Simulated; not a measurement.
# SnGe3O8: the band gap up the ladder of functionals

The task here is to estimate one member of a computed series from the others.

The runs shown are made with an electronic-structure code. PAW datasets, plane waves. (Calculated; spin-unpolarised; the phase may be known or hypothetical.)

### Starting point

The cell was relaxed beforehand with r2SCAN.

It is orthorhombic, Pmm2 (No. 25); a = 3.641 Å, b = 6.006 Å, c = 5.923 Å in the conventional setting, 10.79 Å³ an atom. Sn has 4 O at 1.92–2.02 Å; Ge has 6 O at 1.77–2.19 Å; O has 1 Ge at 1.76 Å and 1 Sn at 1.92 Å; O has 2 Ge at 1.81 Å; O has 2 Sn at 2.02 Å and 2 Ge at 2.16 Å.

The structure in full:

```cif
data_structure
_symmetry_space_group_name_H-M 'Pmm2'
_symmetry_Int_Tables_number 25
_cell_length_a 3.6408
_cell_length_b 6.0059
_cell_length_c 5.9229
_cell_angle_alpha 90.000
_cell_angle_beta 90.000
_cell_angle_gamma 90.000
_cell_volume 129.51
loop_
_atom_site_label
_atom_site_type_symbol
_atom_site_symmetry_multiplicity
_atom_site_Wyckoff_symbol
_atom_site_fract_x
_atom_site_fract_y
_atom_site_fract_z
_atom_site_occupancy
Sn1 Sn 1 c 0.50000 0.00000 0.53723 1
Ge1 Ge 2 g 0.00000 0.74739 0.94477 1
O1 O 2 h 0.50000 0.72231 0.37712 1
O2 O 1 a 0.00000 0.00000 0.11208 1
O3 O 1 a 0.00000 0.00000 0.68535 1
O4 O 2 h 0.50000 0.74088 0.83584 1
Ge2 Ge 1 d 0.50000 0.50000 0.57078 1
O5 O 1 b 0.00000 0.50000 0.10688 1
O6 O 1 b 0.00000 0.50000 0.67221 1
```

Set-up of the first run:

Contents of input.yaml:

```yaml
crystal:
  lattice:
    - [3.6407848595, 0.0, 0.0]
    - [0.0, 6.005932851, 0.0]
    - [0.0, 0.0, 5.9228866284]
  atoms:
    - { symbol: Sn, position: [0.5, 0.0, 0.5372291227] }
    - { symbol: Ge, position: [0.0, 0.7473931894, -0.0552316384] }
    - { symbol: O, position: [0.5, 0.722311419, 0.3771224074] }
    - { symbol: O, position: [0.0, 0.0, 0.1120784335] }
    - { symbol: O, position: [0.0, 0.0, 0.6853527896] }
    - { symbol: O, position: [0.5, 0.740882266, 0.8358445489] }
    - { symbol: Ge, position: [0.5, 0.5, 0.570780461] }
    - { symbol: Ge, position: [0.0, 0.2526068106, -0.0552316384] }
    - { symbol: O, position: [0.5, 0.277688581, 0.3771224074] }
    - { symbol: O, position: [0.0, 0.5, 0.1068782633] }
    - { symbol: O, position: [0.0, 0.5, 0.6722102944] }
    - { symbol: O, position: [0.5, 0.259117734, 0.8358445489] }
kpoints:
  mp_grid: { grid: [8, 4, 4] }
  band_path:
    path:
      - [[0.0, 0.0, 0.0], [0.5, 0.0, 0.0], [0.5, 0.5, 0.0], [0.0, 0.5, 0.0], [0.0, 0.0, 0.0], [0.0, 0.0, 0.5], [0.5, 0.0, 0.5], [0.5, 0.5, 0.5], [0.0, 0.5, 0.5], [0.0, 0.0, 0.5]]
      - [[0.5, 0.0, 0.0], [0.5, 0.0, 0.5]]
      - [[0.0, 0.5, 0.0], [0.0, 0.5, 0.5]]
      - [[0.5, 0.5, 0.0], [0.5, 0.5, 0.5]]
    npoints: 10
hamiltonian:
  xc: pbe
scf:
  occupations: { method: fermi_dirac, width: 0.02 }
  n_extra_bands: 7
output:
  forces: true
  stress: true
  eigenvalues: true
```

Steps of the session up to this table: PBE band path; r2SCAN; HSE06; PBE+SOC; PBE0.

One table of the session follows, with a row left open; its other results are not shown here.

| level | gap (eV) |
| --- | --- |
| PBE | 1.86 |
| r2SCAN | 2.44 |
| HSE06 | ? |
| PBE+SOC | 1.87 |
| PBE0 | 4.28 |

Q: Estimate the row for HSE06 from the others.

The run gave: gap (eV): 3.56. In the column «gap (eV)» it lies between r2SCAN (2.44) and PBE0 (4.28).

Meshes: PBE 8×4×4, r2SCAN 8×4×4, HSE06 4×4×4, PBE+SOC 8×4×4, PBE0 4×4×4

In words: The gap runs from 1.86 eV (PBE) to 4.28 eV (PBE0). PBE reaches 52 % of the HSE06 value, and r2SCAN 68 %. PBE0 lies 0.72 eV above HSE06, which differs from it by screening the long-range exchange.

Limits of these values: Warnings in the runs' records: stress scf threshold loose, stress exchange threshold loose.

Cost: 5 timed runs behind this (inputs of 12 atoms) took 6.4 to 92 s of wall time each (median 19 s), on one NVIDIA H100 GPU, with 2 threads of AMD EPYC 7R13 (Zen 3). For example: r2SCAN single point, 6.4 s; PBE band structure, 7.3 s; HSE06 single point, 91 s; PBE0 single point, 92 s. Each time covers all that its run computed. The hosts were shared, so the times are rough. The program was a development build.
